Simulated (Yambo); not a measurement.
# Ta2C (P-3m1) in Yambo: further runs, part 2 of 3

Yambo 5.3.0. Earlier steps stand in the parts before.

## Step 3: Optical spectrum, PBEsol (cell squeezed)

The input, optics1.in:

```
optics
chi
Chimod= "HARTREE"
% BndsRnXd
 1 | 40 |
%
NGsBlkXd= 3 Ry
% LongDrXd
 1 | 0 | 0 |
%
% QpntsRXd
 1 | 1 |
%
% EnRngeXd
 0 | 20 | eV
%
% DmRngeXd
 0.1 | 0.1 | eV
%
ETStpsXd= 200
```

The input, scf.in:

```
&CONTROL
  calculation = 'scf'
  prefix = 'pwscf'
  outdir = './tmp'
  pseudo_dir = './pseudo'
/
&SYSTEM
  ibrav = 0
  nat = 3
  ntyp = 2
  ecutwfc = 82
  nbnd = 22
  occupations = 'smearing'
  smearing = 'fd'
  degauss = 0.00367493
  force_symmorphic = .true.
/
&ELECTRONS
  conv_thr = 6d-10
  electron_maxstep = 120
  mixing_beta = 0.5
/
ATOMIC_SPECIES
Ta   180.9479 Ta.upf
C     12.0110 C.upf
CELL_PARAMETERS angstrom
   2.9763341868    0.0000000000    0.0000000000
  -1.4881670934    2.5775810159    0.0000000000
   0.0000000000    0.0000000000    4.7400558362
ATOMIC_POSITIONS crystal
Ta     0.6666666667    0.3333333333    0.7479900000
Ta     0.3333333333    0.6666666667    0.2520100000
C      0.0000000000    0.0000000000    0.0000000000
K_POINTS automatic
12 12 6 0 0 0
```

The input, nscf.in:

```
&CONTROL
  calculation = 'nscf'
  prefix = 'pwscf'
  outdir = './tmp'
  pseudo_dir = './pseudo'
/
&SYSTEM
  ibrav = 0
  nat = 3
  ntyp = 2
  ecutwfc = 82
  nbnd = 75
  occupations = 'smearing'
  smearing = 'fd'
  degauss = 0.00367493
  force_symmorphic = .true.
/
&ELECTRONS
  conv_thr = 1d-08
  diago_full_acc = .true.
  diago_thr_init = 1d-06
/
ATOMIC_SPECIES
Ta   180.9479 Ta.upf
C     12.0110 C.upf
CELL_PARAMETERS angstrom
   2.9763341868    0.0000000000    0.0000000000
  -1.4881670934    2.5775810159    0.0000000000
   0.0000000000    0.0000000000    4.7400558362
ATOMIC_POSITIONS crystal
Ta     0.6666666667    0.3333333333    0.7479900000
Ta     0.3333333333    0.6666666667    0.2520100000
C      0.0000000000    0.0000000000    0.0000000000
K_POINTS automatic
3 3 4 0 0 0
```

Potentials or basis: PseudoDojo 0.4.1 SR PBEsol standard.

The run is started by

```
> OMP_NUM_THREADS=1 pw.x -in scf.in > scf.out
> OMP_NUM_THREADS=1 pw.x -in nscf.in > nscf.out
> cd tmp/pwscf.save; p2y; mv SAVE ../..; cd ../..
> OMP_NUM_THREADS=1 yambo
> OMP_NUM_THREADS=1 yambo -F optics1.in -J optics1 -C optics1_out
```

Yambo's report:

```text
[... sections 02.01 to 02.04 as in the set-up run ...]

  [02.05] Energies & Occupations
  ==============================

  [X] === General ===
  [X] Electronic Temperature                        :  0.258606E-1   300.100    [eV K]
  [X] Bosonic    Temperature                        :  0.258606E-1   300.100    [eV K]
  [X] Finite Temperature mode                       : yes
  [X] El. density                                   :  0.82498E+24 [cm-3]
  [X] Fermi Level                                   :  20.90158 [eV]

  [X] === Gaps and Widths ===
  [X] Conduction Band Min                           :  20.90158 [eV]
  [X] Valence Band Max                              :  20.90158 [eV]
  [X] Filled Bands                                  :  13
  [X] Metallic Bands                                :  14  16
  [X] Empty Bands                                   :   17   75

  [X] === Metallic Characters ===
  [X] N of el / N of met el                         :  30.00000   3.99775
  [X] Average metallic occ.                         :  0.333146

  [WARNING] [X] Metallic system

 [03] Transferred momenta grid and indexing
 ==========================================

 IBZ Q-points                                      :  10
 BZ  Q-points                                      :   36

 K/Q-points units:
 rlu = crystal or reduced units; cc = cartesian coordinates; iku = interal k-units

 Q [ 1]         [rlu]:  0.000000  0.000000  0.000000
 Q [ 2]         [rlu]:  0.000000  0.000000  0.250000
 Q [ 3]         [rlu]:  0.000000  0.000000 -0.500000
 Q [ 4]         [rlu]:  0.59048E-17  0.33333       0.0000
 Q [ 5]         [rlu]:  0.59048E-17  0.33333      0.25000
 Q [ 6]         [rlu]:  0.59048E-17  0.33333     -0.50000
 Q [ 7]         [rlu]:  0.333333  0.333333  0.000000
 Q [ 8]         [rlu]:  0.333333  0.333333  0.250000
 Q [ 9]         [rlu]:  0.333333  0.333333 -0.500000
 Q [10]         [rlu]:  0.59048E-17  0.33333     -0.25000

 [WARNING] [Xd] User bands 1-40 break level degeneracy

 [04] Dipoles
 ============

  [04.01] Setup: observables and procedures
  =========================================

  [WARNING] [x,Vnl] slows the Dipoles computation. To neglect it rename the ns.kb_pp file
  [WF-Oscillators/G space/Transverse up loader] Normalization (few states)  min/max  :  0.10023E-16   1.0000

  [WR./optics1//ndb.dipoles]------------------------------------------------------
   Brillouin Zone Q/K grids (IBZ/BZ)                :   10   36   10   36
   RL vectors                                       :   4007 [WF]
   Fragmentation                                    : yes
   Electronic Temperature                           :  300.1000 [K]
   Bosonic    Temperature                           :  300.1000 [K]
   DIP band range                                   :    1   40
   DIP band range limits                            :  16  14
   DIP e/h energy range                             : -1.000000 -1.000000 [eV]
   RL vectors in the sum                            :   4007
   [r,Vnl] included                                 : yes
   Bands ordered                                    : yes
   Direct v evaluation                              : no
   Approach used                                    : G-space v
   Dipoles computed                                 : R V P [G-space]
   Wavefunctions                                    : Perdew, Burke & Ernzerhof SOL(X)+Perdew, Burke & Ernzerhof SOL(C)

  [WARNING] [r,Vnl^pseudo] included in position and velocity dipoles.

  [WARNING] In case H contains other non local terms, these are neglected

 [05] Optics
 ===========

 [X-CG] R(p) Tot o/o(of R):   2656  14018    100

 [WARNING] The system is a metal but Drude term not included.
```

Run time: 2.6 min. Hardware: 1 thread of Arm Neoverse V1, shared host; peak memory 0.29 GiB.

Results:

```yaml
Band_gap_on_the_k_mesh_mean-field_level: none (metal or under the smearing width)
```

Dielectric function (along the field direction of the input):
```csv
energy (eV),real part,imaginary part
0.30,18.22,0.18
1.31,19.55,0.61
2.31,22.35,18.99
3.32,9.47,3.73
4.42,24.91,31.90
5.43,-3.70,18.43
6.43,-5.17,11.49
7.54,-2.90,5.46
8.54,1.42,6.36
9.55,-3.17,6.73
10.65,-2.39,5.54
11.66,-0.32,2.67
12.66,-4.22,4.18
13.77,-2.17,2.75
14.77,-1.69,1.37
15.78,-2.11,1.91
16.88,-1.02,1.01
17.89,-1.19,0.71
18.89,-0.96,0.56
20.00,-0.55,0.49
```

Caveat: the k mesh is coarse (spacing up to 0.81 Å⁻¹), so the values aren't converged; the intraband (Drude) term of the metal is left out; the ground state has no gap, which makes the many-body step unreliable; spectra need much finer meshes, so this one isn't converged; these spectra lack excitons. Spin-orbit coupling is left out, which matters for the levels of Ta.

## Step 4: Optical spectrum by the Bethe-Salpeter equation, PBEsol (cell squeezed)

The input, bse2.in:

```
optics
bse
bss
rim_cut
em1s
RandQpts= 1000000
RandGvec= 50 RL
Chimod= "HARTREE"
% BndsRnXs
 1 | 40 |
%
NGsBlkXs= 5 Ry
% LongDrXs
 1 | 0 | 0 |
%
BSKmod= "SEX"
BSEmod= "retarded"
BSSmod= "d"
% BSEQptR
 1 | 1 |
%
% BSEBands
 13 | 18 |
%
BSENGexx= 20 Ry
BSENGBlk= 5 Ry
% BEnRange
 0 | 20 | eV
%
% BDmRange
 0.1 | 0.1 | eV
%
BEnSteps= 200
% BLongDir
 1 | 0 | 0 |
%
BSEprop= "abs"
WRbsWF
```

scf.in is that of step 3.

nscf.in is that of step 3.

Potentials or basis: PseudoDojo 0.4.1 SR PBEsol standard.

The run is started by

```
> OMP_NUM_THREADS=1 pw.x -in scf.in > scf.out
> OMP_NUM_THREADS=1 pw.x -in nscf.in > nscf.out
> cd tmp/pwscf.save; p2y; mv SAVE ../..; cd ../..
> OMP_NUM_THREADS=1 yambo
> mkdir -p bse2; ln -s $PWD/g0w00/ndb.RIM bse2/
> OMP_NUM_THREADS=1 yambo -F bse2.in -J bse2 -C bse2_out
> OMP_NUM_THREADS=1 ypp -J bse2 -C bse2_out -e s -b 1
```

Yambo's report:

```text
[... sections 02.01 to 02.04 as in the set-up run ...]

  [02.05] Energies & Occupations
  ==============================

  [X] === General ===
  [X] Electronic Temperature                        :  0.258606E-1   300.100    [eV K]
  [X] Bosonic    Temperature                        :  0.258606E-1   300.100    [eV K]
  [X] Finite Temperature mode                       : yes
  [X] El. density                                   :  0.82498E+24 [cm-3]
  [X] Fermi Level                                   :  20.90158 [eV]

  [X] === Gaps and Widths ===
  [X] Conduction Band Min                           :  20.90158 [eV]
  [X] Valence Band Max                              :  20.90158 [eV]
  [X] Filled Bands                                  :  13
  [X] Metallic Bands                                :  14  16
  [X] Empty Bands                                   :   17   75

  [X] === Metallic Characters ===
  [X] N of el / N of met el                         :  30.00000   3.99775
  [X] Average metallic occ.                         :  0.333146

  [WARNING] [X] Metallic system

 [03] Transferred momenta grid and indexing
 ==========================================

 [BZ sampling] Q-grid is User defined and/or read from the database

 IBZ Q-points                                      :  10
 BZ  Q-points                                      :   36

 K/Q-points units:
[... 192 lines left out ...]
     [RIM] RL components                              :   55 [col]
     [RIM] Random points                              :  1000000 [col]
     [SOC] Perturbative SOC                           : no
     [K] Kernel long-range exchange                   : BAR

    [07.01.05.03] Wave-Function Phases
    ==================================

    [BSE] WF phases found       :  58.33333 [o/o]

   [07.01.06] BSE solver(s) @q1
   ============================

   [07.01.07] Diago Solver @q1
   ===========================

   [WR./bse2//ndb.BS_diago_Q1]-----------------------------------------------------
    BS kernel          energies                      : Perdew, Burke & Ernzerhof SOL(X)+Perdew, Burke & Ernzerhof SOL(C)
    [K] Identifier                                   :   4694
    [K] Dimension                                    :   341
    [K] Bands                                        :  13  18
    [K] Exchange                                     : yes [res]
    [K] Correlation                                  : yes [res]
    [K] Kernel`s coupling                            : no
    [K] Exchange                                     : no [cpl]
    [K] Correlation                                  : no [cpl]
    [K] W interaction is bare                        : no
    [K] ALDA kernel in R-space                       : no
    [K] RL vectors                                   :   391 [exchange]
    [K] RL vectors                                   :   55 [correlation]
    [K] E/h energy range                             : -1.000000 -1.000000 [eV]
    [K] Coupling range                               :  100.0000  100.0000 [o/o]
    [W] Interaction is diagonal                      : no
    [W] Matrix size                                  :   55
    [W] Bands                                        :    1   40
    [W] e/h energy range                             : -1.000000 -1.000000 [eV]
    [W] Poles                                        :  100.0000 [o/o]
    [W] RL vectors in the sum                        :   4007
    [W] [r,Vnl] included                             : yes
    [W] Field direction                              :  0.100000E-4   0.00000      0.00000
    [W] Coulomb Cutoff                               : none
    [W] Hxc Kernel                                   : HARTREE
    [RIM] RL components                              :   55 [col]
    [RIM] Random points                              :  1000000 [col]
    [SOC] Perturbative SOC                           : no
    [K] Kernel long-range exchange                   : BAR
    [BSS] Eigenstates included                       : yes
    [BSS] Field direction                            :  0.100000E-4   0.00000      0.00000
    [BSS] Eigenstates computed                       :   341
    [BSS] Number of BSE matrices                     :  1
```

o-bse2.eps_q1_diago_bse:

```text
# Absorption @ Q(1):   1.00000000      0.00000000      0.00000000    [q->0 direction]
#
[... 52 lines left out ...]
#
        0.000000           0.000000           12.84160           0.000000           12.13672
        0.100503           0.062455           12.87090           0.046923           12.15911
        0.201005           0.135656           12.96275           0.099900           12.22868
        0.301508           0.238228           13.13080           0.168435           12.35358
        0.402010           0.417233           13.40354           0.273254           12.55118
        0.502513           0.829412           13.81550           0.472479           12.85361
[... 192 lines left out ...]
        19.89950           0.004140           0.609241           0.004380           0.588352
        20.00000           0.004074           0.613368           0.004309           0.592718
#
```

Run time: 3 min. Hardware: 1 thread of Arm Neoverse V1, shared host; peak memory 0.29 GiB.

Results:

```yaml
Band_gap_on_the_k_mesh_mean-field_level: none (metal or under the smearing width)
```

Dielectric function (along the field direction of the input):
| energy (eV) | real part | imaginary part |
| --- | --- | --- |
| 0.30 | 13.13 | 0.24 |
| 0.90 | 12.40 | 0.73 |
| 1.61 | 17.66 | 1.42 |
| 2.31 | 15.37 | 15.12 |
| 3.02 | -3.73 | 5.35 |
| 3.62 | 10.64 | 13.47 |
| 4.32 | 1.08 | 32.01 |
| 5.03 | -6.82 | 9.66 |
| 5.73 | -11.36 | 17.34 |
| 6.33 | -7.26 | 4.57 |
| 7.04 | -4.33 | 0.60 |
| 7.74 | -3.05 | 0.21 |
| 8.44 | -2.00 | 0.11 |
| 9.05 | -1.45 | 0.08 |
| 9.75 | -0.99 | 0.05 |
| 10.45 | -0.67 | 0.04 |
| 11.16 | -0.42 | 0.03 |
| 11.76 | -0.25 | 0.03 |
| 12.46 | -0.09 | 0.02 |
| 13.17 | 0.04 | 0.02 |
| 13.87 | 0.15 | 0.01 |
| 14.47 | 0.22 | 0.01 |
| 15.18 | 0.30 | 0.01 |
| 15.88 | 0.37 | 0.01 |
| 16.58 | 0.42 | 0.01 |
| 17.19 | 0.47 | 0.01 |
| 17.89 | 0.51 | 0.01 |
| 18.59 | 0.55 | 0.01 |
| 19.30 | 0.58 | 0.00 |
| 20.00 | 0.61 | 0.00 |

Caveat: the k mesh is coarse (spacing up to 0.81 Å⁻¹), so the values aren't converged; the intraband (Drude) term of the metal is left out; the ground state has no gap, which makes the many-body step unreliable; the transitions start from uncorrected Kohn-Sham levels, so peaks lie too low; exciton energies and binding change strongly with the k mesh and aren't converged on this one; spectra need much finer meshes, so this one isn't converged. Spin-orbit coupling is left out, which matters for the levels of Ta.

## Step 5: G0W0 quasiparticle levels, PBEsol (cell squeezed)

The input, g0w00.in:

```
gw0
dyson
el_el_corr
rim_cut
HF_and_locXC
ppa
em1d
RandQpts= 1000000
RandGvec= 50 RL
EXXRLvcs= 82 Ry
VXCRLvcs= 82 Ry
Chimod= "HARTREE"
% BndsRnXp
 1 | 75 |
%
NGsBlkXp= 12 Ry
% LongDrXp
 1 | 1 | 1 |
%
PPAPntXp= 27.21138 eV
% GbndRnge
 1 | 75 |
%
GTermKind= "BG"
DysSolver= "n"
ExtendOut
% QPkrange
 1 | 1 | 13 | 18 |
 2 | 2 | 13 | 18 |
 10 | 10 | 13 | 18 |
%
```

Edit scf.in of step 4 so:

```diff
@@ -26,5 +26,5 @@
 CELL_PARAMETERS angstrom
-   2.9763341868    0.0000000000    0.0000000000
-  -1.4881670934    2.5775810159    0.0000000000
-   0.0000000000    0.0000000000    4.7400558362
+   3.0207636354    0.0000000000    0.0000000000
+  -1.5103818177    2.6160580470    0.0000000000
+   0.0000000000    0.0000000000    4.8108133700
 ATOMIC_POSITIONS crystal
```

Edit nscf.in of step 4 so:

```diff
@@ -26,5 +26,5 @@
 CELL_PARAMETERS angstrom
-   2.9763341868    0.0000000000    0.0000000000
-  -1.4881670934    2.5775810159    0.0000000000
-   0.0000000000    0.0000000000    4.7400558362
+   3.0207636354    0.0000000000    0.0000000000
+  -1.5103818177    2.6160580470    0.0000000000
+   0.0000000000    0.0000000000    4.8108133700
 ATOMIC_POSITIONS crystal
```

Potentials or basis: PseudoDojo 0.4.1 SR PBEsol standard.

The run is started by

```
> OMP_NUM_THREADS=1 pw.x -in scf.in > scf.out
> OMP_NUM_THREADS=1 pw.x -in nscf.in > nscf.out
> cd tmp/pwscf.save; p2y; mv SAVE ../..; cd ../..
> OMP_NUM_THREADS=1 yambo
> OMP_NUM_THREADS=1 yambo -F g0w00.in -J g0w00 -C g0w00_out
```

Yambo's report:

```text
[... sections 02.01 to 02.04 as in the set-up run ...]

  [02.05] Energies & Occupations
  ==============================

  [X] === General ===
  [X] Electronic Temperature                        :  0.258606E-1   300.100    [eV K]
  [X] Bosonic    Temperature                        :  0.258606E-1   300.100    [eV K]
  [X] Finite Temperature mode                       : yes
  [X] El. density                                   :  0.78911E+24 [cm-3]
  [X] Fermi Level                                   :  19.94991 [eV]

  [X] === Gaps and Widths ===
  [X] Conduction Band Min                           :  19.94991 [eV]
  [X] Valence Band Max                              :  19.94991 [eV]
  [X] Filled Bands                                  :  13
  [X] Metallic Bands                                :  14  16
  [X] Empty Bands                                   :   17   75

  [X] === Metallic Characters ===
  [X] N of el / N of met el                         :  30.00000   3.99695
[... 323 lines left out ...]
   PPA imaginary Energy                             :  27.21138 ev
   RIM G`s                                          :   55
   RIM random pts                                   :  1000000
   dS/dw steps                                      :  2
   dS/dw step                                       :  0.100000 ev
   X G`s                                            :  197 used
   X G`s                                            :  197 disk
   X bands                                          :    1   75
   X poles                                          :  100.0000 o/o
   X e/h E range                                    : -1.000000 -1.000000 ev
   X Hxc Kernel                                     : HARTREE
   X BZ energy Double Grid                          : no
   X Optical Averaged directions                    : none
   Sc/G bands                                       :    1   75
   Sc/G damping                                     :  0.100000 ev
   Sc bands terminator                              : yes
   Sc terminator kind                               : BG
   Sc Terminator pole                               :  40.81708
   Sx RL components                                 :   3261

   QP @ state[ 1 ] K range                          :  1  2
   QP @ state[ 1 ] b range                          :  13  18
   QP @ state[ 2 ] K range                          :  10  10
   QP @ state[ 2 ] b range                          :  13  18
   GF energies kind                                 : Perdew, Burke & Ernzerhof SOL(X)+Perdew, Burke & Ernzerhof SOL(C)
   GF WF`s kind                                     : Perdew, Burke & Ernzerhof SOL(X)+Perdew, Burke & Ernzerhof SOL(C)
   Xs energies kind                                 : Perdew, Burke & Ernzerhof SOL(X)+Perdew, Burke & Ernzerhof SOL(C)
   Xs WF`s kind                                     : Perdew, Burke & Ernzerhof SOL(X)+Perdew, Burke & Ernzerhof SOL(C)
```

Run time: 6.3 min. Hardware: 1 thread of Arm Neoverse V1, shared host; peak memory 0.35 GiB.

Results:

- Band gap on the k mesh, mean-field level: none (metal or under the smearing width)

Quasiparticle terms (eV):
| k point | band | Kohn-Sham level | Vxc | Σx | Σc | Z | result |
| --- | --- | --- | --- | --- | --- | --- | --- |
| (0.000, 0.000, 0.000) | 13 | -2.86 | -13.12 | -16.34 | 2.64 | 0.80 | -3.32 |
| (0.000, 0.000, 0.000) | 14 | -0.09 | -15.26 | -14.58 | -0.36 | 0.81 | 0.17 |
| (0.000, 0.000, 0.000) | 15 | 0.51 | -15.46 | -11.02 | -3.90 | 0.81 | 0.95 |
| (0.000, 0.000, 0.000) | 16 | 0.51 | -15.46 | -11.02 | -3.90 | 0.81 | 0.95 |
| (0.000, 0.000, 0.000) | 17 | 1.21 | -15.91 | -10.78 | -4.51 | 0.81 | 1.70 |
| (0.000, 0.000, 0.000) | 18 | 1.21 | -15.91 | -10.78 | -4.51 | 0.81 | 1.70 |
| (0.000, 0.000, 0.250) | 13 | -2.62 | -13.41 | -16.03 | 2.24 | 0.80 | -2.93 |
| (0.000, 0.000, 0.250) | 14 | -0.73 | -14.86 | -15.12 | 0.42 | 0.81 | -0.60 |
| (0.000, 0.000, 0.250) | 15 | 0.00 | -15.19 | -12.39 | -2.39 | 0.81 | 0.32 |
| (0.000, 0.000, 0.250) | 16 | 0.00 | -15.19 | -12.39 | -2.39 | 0.81 | 0.32 |
| (0.000, 0.000, 0.250) | 17 | 1.95 | -16.17 | -10.82 | -4.70 | 0.81 | 2.46 |
| (0.000, 0.000, 0.250) | 18 | 1.95 | -16.17 | -10.82 | -4.70 | 0.81 | 2.46 |
| (0.000, 0.333, -0.250) | 13 | -3.40 | -13.96 | -15.28 | 1.38 | 0.80 | -3.34 |
| (0.000, 0.333, -0.250) | 14 | -1.70 | -13.71 | -15.37 | 1.46 | 0.80 | -1.86 |
| (0.000, 0.333, -0.250) | 15 | -0.39 | -14.09 | -15.26 | 1.00 | 0.81 | -0.53 |
| (0.000, 0.333, -0.250) | 16 | 2.55 | -15.72 | -10.52 | -4.65 | 0.80 | 2.99 |
| (0.000, 0.333, -0.250) | 17 | 2.75 | -15.46 | -9.79 | -5.21 | 0.80 | 3.12 |
| (0.000, 0.333, -0.250) | 18 | 3.26 | -16.31 | -10.21 | -5.48 | 0.80 | 3.76 |

Caveat: the k mesh is coarse (spacing up to 0.80 Å⁻¹), so the values aren't converged; the plasmon-pole model is rough for a metal; the screening block or the number of bands is too small for a converged GW gap; the ground state has no gap, which makes the many-body step unreliable; this version prints the column dSc/dw multiplied by 27.2; the terminator is approximate in this version, by hundredths of an eV. Spin-orbit coupling is left out, which matters for the levels of Ta.

(Continued in part 3 of 3.)
